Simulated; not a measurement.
# Cl2F2Ti: molecular dynamics

The plan is to follow the molecule's vibrations and see whether its bonds hold. The start is relaxed first. Runs: 250 steps of 1 fs at constant energy, with velocities drawn for 2000 K; 250 steps of 2 fs at constant energy, with velocities drawn for 300 K.

Program: an electronic-structure code. Level of theory: RKS LDA/def2-SVP. These are calculated values, not measurements.

**1. The structure to begin with**

Bond lengths: Ti1–Cl2 2.370 Å, Ti1–F3 1.830 Å, Ti1–Cl4 2.368 Å, Ti1–F5 1.829 Å. Angles: Cl2–Ti1–F3 109.4°, Cl2–Ti1–Cl4 109.5°, Cl2–Ti1–F5 109.5°, F3–Ti1–Cl4 109.5°, F3–Ti1–F5 109.5°, Cl4–Ti1–F5 109.5°.

Structure file:

```xyz
5

Ti    0.0000    0.0000    0.0000
Cl    0.0000    0.0000    2.3700
F     1.7257    0.0000   -0.6094
Cl   -1.1163    1.9339   -0.7892
F    -0.8619   -1.4933   -0.6094
```

**2. Relaxing the start**

input.yaml

```yaml
crystal:
  periodic: [false, false, false]
  atoms:
    - { symbol: Ti, position_ang: [0.0, 0.0, 0.0] }
    - { symbol: Cl, position_ang: [0.0, 0.0, 2.37] }
    - { symbol: F, position_ang: [1.7257, 0.0, -0.6094] }
    - { symbol: Cl, position_ang: [-1.1163, 1.9339, -0.7892] }
    - { symbol: F, position_ang: [-0.8619, -1.4933, -0.6094] }
basis:
  gaussian: { orbitals: def2-SVP }
hamiltonian:
  xc: lda
relax:
  f_tol: 0.02
  max_steps: 40
```

The run is started by

```
> dft run input.yaml --threads 2 --pin off --max-ram 3072MiB --backend cpu --events-out ev --progress --plain --runs-dir out
```

Standard output, cut to the lines that bear on the results:

```text
Warning: RAYON_NUM_THREADS=2 ignored (pool sized by the plan → 2); use --threads N
[...]
Functional definition: SPW92
[...]
1066 factors; their error is unknown
[...]
mean field -53415.79086258 eV, -1962.9941076765 hartree, gradient 3.3e-5 eV, S^2 0.000000; 0 other end points of the search recorded, 0 dependent functions left out
[...]
reference -53415.79095768 eV, -1962.9941111713 hartree; 37, 37 occupied and 58, 58 virtual orbitals, 1066 factors
relax step   1: F+E_penalty+E_count = -53415.79086258 eV  Δ(F+E_penalty+E_count) = +0.000e0 eV  max|allowed force component| = 3.101e0 eV/Å  Δτ_max = 0.0000 Å  (30 SCF iters, accepted)
[...]
relax step   4: F+E_penalty+E_count = -53416.89600137 eV  Δ(F+E_penalty+E_count) = -5.150e-4 eV  max|allowed force component| = 2.022e-2 eV/Å  Δτ_max = 0.0075 Å  (28 SCF iters, accepted)
[...]
relax step   5: F+E_penalty+E_count = -53416.89602570 eV  Δ(F+E_penalty+E_count) = -2.433e-5 eV  max|allowed force component| = 3.817e-3 eV/Å  Δτ_max = 0.0010 Å  (24 SCF iters, accepted)
1066 factors; their error is unknown
[...]
mean field -53416.89602570 eV, -1963.0347216719 hartree, gradient 1.5e-5 eV, S^2 0.000000; 1 other end points of the search recorded, 0 dependent functions left out
[...]
reference -53416.89612251 eV, -1963.0347252295 hartree; 37, 37 occupied and 58, 58 virtual orbitals, 1066 factors
Total energy: -53416.89612251 eV, -1963.0347252295 hartree
Atom 0 at    -0.012249     0.021888     0.018260 Å, force    -0.002085     0.003646     0.003817 eV/Å
Atom 1 at    -0.006196     0.010954     2.168601 Å, force     0.000150    -0.000248    -0.000952 eV/Å
Atom 2 at     1.601711     0.013662    -0.557098 Å, force    -0.001225    -0.002488    -0.001319 eV/Å
Atom 3 at    -1.023793     1.774011    -0.710386 Å, force     0.000405    -0.000689    -0.000209 eV/Å
Atom 4 at    -0.811972    -1.379916    -0.557376 Å, force     0.002754    -0.000222    -0.001337 eV/Å
Dipole moment:    -0.011643     0.020167     0.016389 e Å
```

It took 6.9 s on 2 threads of Arm Neoverse V1, shared host; peak memory 0.14 GiB.

Relaxation path:

```tsv
step	energy from step 1 (eV)	largest force component (eV/Å)
1	0.0000	3.1009
2	-1.0594	1.1053
3	-1.1046	0.0925
4	-1.1051	0.0202
5	-1.1052	0.0038
```

Step 1 is the start.

After: Bond lengths: Ti1–Cl2 2.150 Å, Ti1–F3 1.713 Å, Ti1–Cl4 2.150 Å, Ti1–F5 1.713 Å. Angles: Cl2–Ti1–F3 109.5°, Cl2–Ti1–Cl4 110.1°, Cl2–Ti1–F5 109.5°, F3–Ti1–Cl4 109.5°, F3–Ti1–F5 108.8°, Cl4–Ti1–F5 109.5°.

**3. Run 1**

250 steps of 1 fs at constant energy, with velocities drawn for 2000 K, from the relaxed start.

input.yaml

```yaml
crystal:
  periodic: [false, false, false]
  atoms:
    - { symbol: Ti, position_ang: [-0.012249, 0.021888, 0.01826] }
    - { symbol: Cl, position_ang: [-0.006196, 0.010954, 2.168601] }
    - { symbol: F, position_ang: [1.601711, 0.013662, -0.557098] }
    - { symbol: Cl, position_ang: [-1.023793, 1.774011, -0.710386] }
    - { symbol: F, position_ang: [-0.811972, -1.379916, -0.557376] }
basis:
  gaussian: { orbitals: def2-SVP }
hamiltonian:
  xc: lda
md:
  timestep: 1.0
  n_steps: 250
  ensemble: nve
  temperature: 2000.0
  initial_velocities: maxwell_boltzmann
  seed: 270218
```

The run is started by

```
> dft run input.yaml --threads 2 --pin off --max-ram 3072MiB --backend cpu --events-out ev --progress --plain --runs-dir out
```

Standard output, cut to the lines that bear on the results:

```text
Warning: RAYON_NUM_THREADS=2 ignored (pool sized by the plan → 2); use --threads N
[...]
[... 1 set-up line as earlier in the session ...]
[...]
1066 factors; their error is unknown
[...]
mean field -53416.89602571 eV, -1963.0347216723 hartree, gradient 4.5e-5 eV, S^2 0.000000; 0 other end points of the search recorded, 0 dependent functions left out
[...]
reference -53416.89612252 eV, -1963.0347252298 hartree; 37, 37 occupied and 58, 58 virtual orbitals, 1066 factors
md step     0: t =     0.00 fs  T =  2000.0 K  F+E_penalty+E_count = -53416.89602571 eV  E_kin = 0.775560 eV  conserved = -53416.12046572 eV  (28 SCF iters)
[...]
md step    19: t =    19.00 fs  T =  1204.4 K  F+E_penalty+E_count = -53416.58672875 eV  E_kin = 0.467026 eV  conserved = -53416.11970303 eV  (19 SCF iters)
[...]
md step    38: t =    38.00 fs  T =   831.2 K  F+E_penalty+E_count = -53416.44247675 eV  E_kin = 0.322337 eV  conserved = -53416.12013951 eV  (30 SCF iters)
[...]
md step    57: t =    57.00 fs  T =   489.4 K  F+E_penalty+E_count = -53416.30919103 eV  E_kin = 0.189793 eV  conserved = -53416.11939837 eV  (32 SCF iters)
[...]
md step    74: t =    74.00 fs  T =  1244.3 K  F+E_penalty+E_count = -53416.60189992 eV  E_kin = 0.482526 eV  conserved = -53416.11937371 eV  (29 SCF iters)
md step    75: t =    75.00 fs  T =  1329.4 K  F+E_penalty+E_count = -53416.63512011 eV  E_kin = 0.515524 eV  conserved = -53416.11959604 eV  (29 SCF iters)
```

**4. More of the same log: dynamics from the start**

Output, continued, cut to the lines that bear on the results:

```text
md step    76: t =    76.00 fs  T =  1413.1 K  F+E_penalty+E_count = -53416.66779732 eV  E_kin = 0.547970 eV  conserved = -53416.11982690 eV  (29 SCF iters)
[...]
md step   100: t =   100.00 fs  T =  1535.7 K  F+E_penalty+E_count = -53416.71540528 eV  E_kin = 0.595532 eV  conserved = -53416.11987327 eV  (28 SCF iters)
[...]
md step   124: t =   124.00 fs  T =   948.0 K  F+E_penalty+E_count = -53416.48723344 eV  E_kin = 0.367633 eV  conserved = -53416.11960064 eV  (31 SCF iters)
[...]
md step   148: t =   148.00 fs  T =   697.7 K  F+E_penalty+E_count = -53416.39019242 eV  E_kin = 0.270550 eV  conserved = -53416.11964268 eV  (32 SCF iters)
[...]
md step   170: t =   170.00 fs  T =   565.9 K  F+E_penalty+E_count = -53416.33848337 eV  E_kin = 0.219445 eV  conserved = -53416.11903835 eV  (30 SCF iters)
md step   171: t =   171.00 fs  T =   630.2 K  F+E_penalty+E_count = -53416.36352995 eV  E_kin = 0.244384 eV  conserved = -53416.11914584 eV  (30 SCF iters)
```

**5. More of the same log: dynamics from the start**

The log, continued, cut to the lines that bear on the results:

```text
md step   172: t =   172.00 fs  T =   712.5 K  F+E_penalty+E_count = -53416.39557685 eV  E_kin = 0.276297 eV  conserved = -53416.11928017 eV  (30 SCF iters)
[...]
md step   191: t =   191.00 fs  T =  1367.5 K  F+E_penalty+E_count = -53416.64959994 eV  E_kin = 0.530289 eV  conserved = -53416.11931089 eV  (31 SCF iters)
[...]
md step   210: t =   210.00 fs  T =  1105.4 K  F+E_penalty+E_count = -53416.54776277 eV  E_kin = 0.428663 eV  conserved = -53416.11909961 eV  (30 SCF iters)
[...]
md step   229: t =   229.00 fs  T =   935.0 K  F+E_penalty+E_count = -53416.48191757 eV  E_kin = 0.362563 eV  conserved = -53416.11935448 eV  (30 SCF iters)
[...]
md step   248: t =   248.00 fs  T =   285.5 K  F+E_penalty+E_count = -53416.22957846 eV  E_kin = 0.110704 eV  conserved = -53416.11887420 eV  (30 SCF iters)
md step   249: t =   249.00 fs  T =   297.3 K  F+E_penalty+E_count = -53416.23413669 eV  E_kin = 0.115278 eV  conserved = -53416.11885893 eV  (31 SCF iters)
[...]
md step   250: t =   250.00 fs  T =   339.3 K  F+E_penalty+E_count = -53416.25051120 eV  E_kin = 0.131569 eV  conserved = -53416.11894223 eV  (18 SCF iters)
Total energy: -53416.25060738 eV, -1963.0110029863 hartree
Atom 0 at     0.099430     0.111209     0.042500 Å, force    -3.419362    -2.482373     1.585251 eV/Å
Atom 1 at    -0.256009    -0.103097     2.142123 Å, force     0.585231     0.475668     0.923211 eV/Å
Atom 2 at     1.450582     0.047902    -0.877780 Å, force     3.417336    -0.173379    -1.445445 eV/Å
Atom 3 at    -0.907464     1.770701    -0.701882 Å, force    -0.918601     1.159907    -0.482506 eV/Å
Atom 4 at    -0.693147    -1.420212    -0.264231 Å, force     0.335397     1.020177    -0.580510 eV/Å
Dipole moment:     0.172249     0.179702    -0.027441 e Å
```

It took 4.9 min on 2 threads of Arm Neoverse V1, shared host; peak memory 0.14 GiB.

**6. Frames and traces**

The trajectory, every 10 steps (energies from step 0):

```tsv
time (fs)	T (K)	potential energy change (meV/atom)	total energy change (meV/atom)
0.0	2000	0.0	0.00
10.0	1116	68.8	0.29
20.0	1247	58.5	0.12
30.0	735	98.4	0.29
40.0	802	93.0	0.07
50.0	147	144.0	0.29
60.0	752	97.0	0.16
70.0	1031	75.4	0.26
80.0	1574	33.1	0.05
90.0	1068	72.5	0.28
100.0	1536	36.1	0.12
110.0	1197	62.5	0.26
120.0	1273	56.4	0.06
130.0	483	118.0	0.29
140.0	726	99.0	0.17
150.0	625	106.9	0.21
160.0	752	96.9	0.08
170.0	566	111.5	0.29
180.0	1416	45.4	0.12
190.0	1391	47.5	0.22
200.0	1413	45.6	0.12
210.0	1105	69.7	0.27
220.0	1470	41.2	0.12
230.0	866	88.2	0.24
240.0	692	101.5	0.10
250.0	339	129.1	0.30
```

time (fs), T (K) and a bar:
```
      0.0       2000 ##############################
     11.0       1057 ##############
     22.0       1289 ##################
     33.0        662 #######
     43.0        600 ######
     54.0        260 
     65.0       1011 #############
     76.0       1413 ####################
     87.0       1148 ###############
     98.0       1446 ####################
    109.0       1247 #################
    120.0       1273 #################
    130.0        483 ####
    141.0        752 ########
    152.0        574 #####
    163.0        683 #######
    174.0        909 ###########
    185.0       1516 ######################
    196.0       1383 ###################
    207.0       1114 ###############
    217.0       1438 ####################
    228.0       1011 #############
    239.0        711 ########
    250.0        339 #
```

Maxima of the velocity power spectrum (cm⁻¹, relative height; resolution about 270 cm⁻¹): 170 (100), 430 (34), 830 (43).

(Continued in part 2 of 2.)
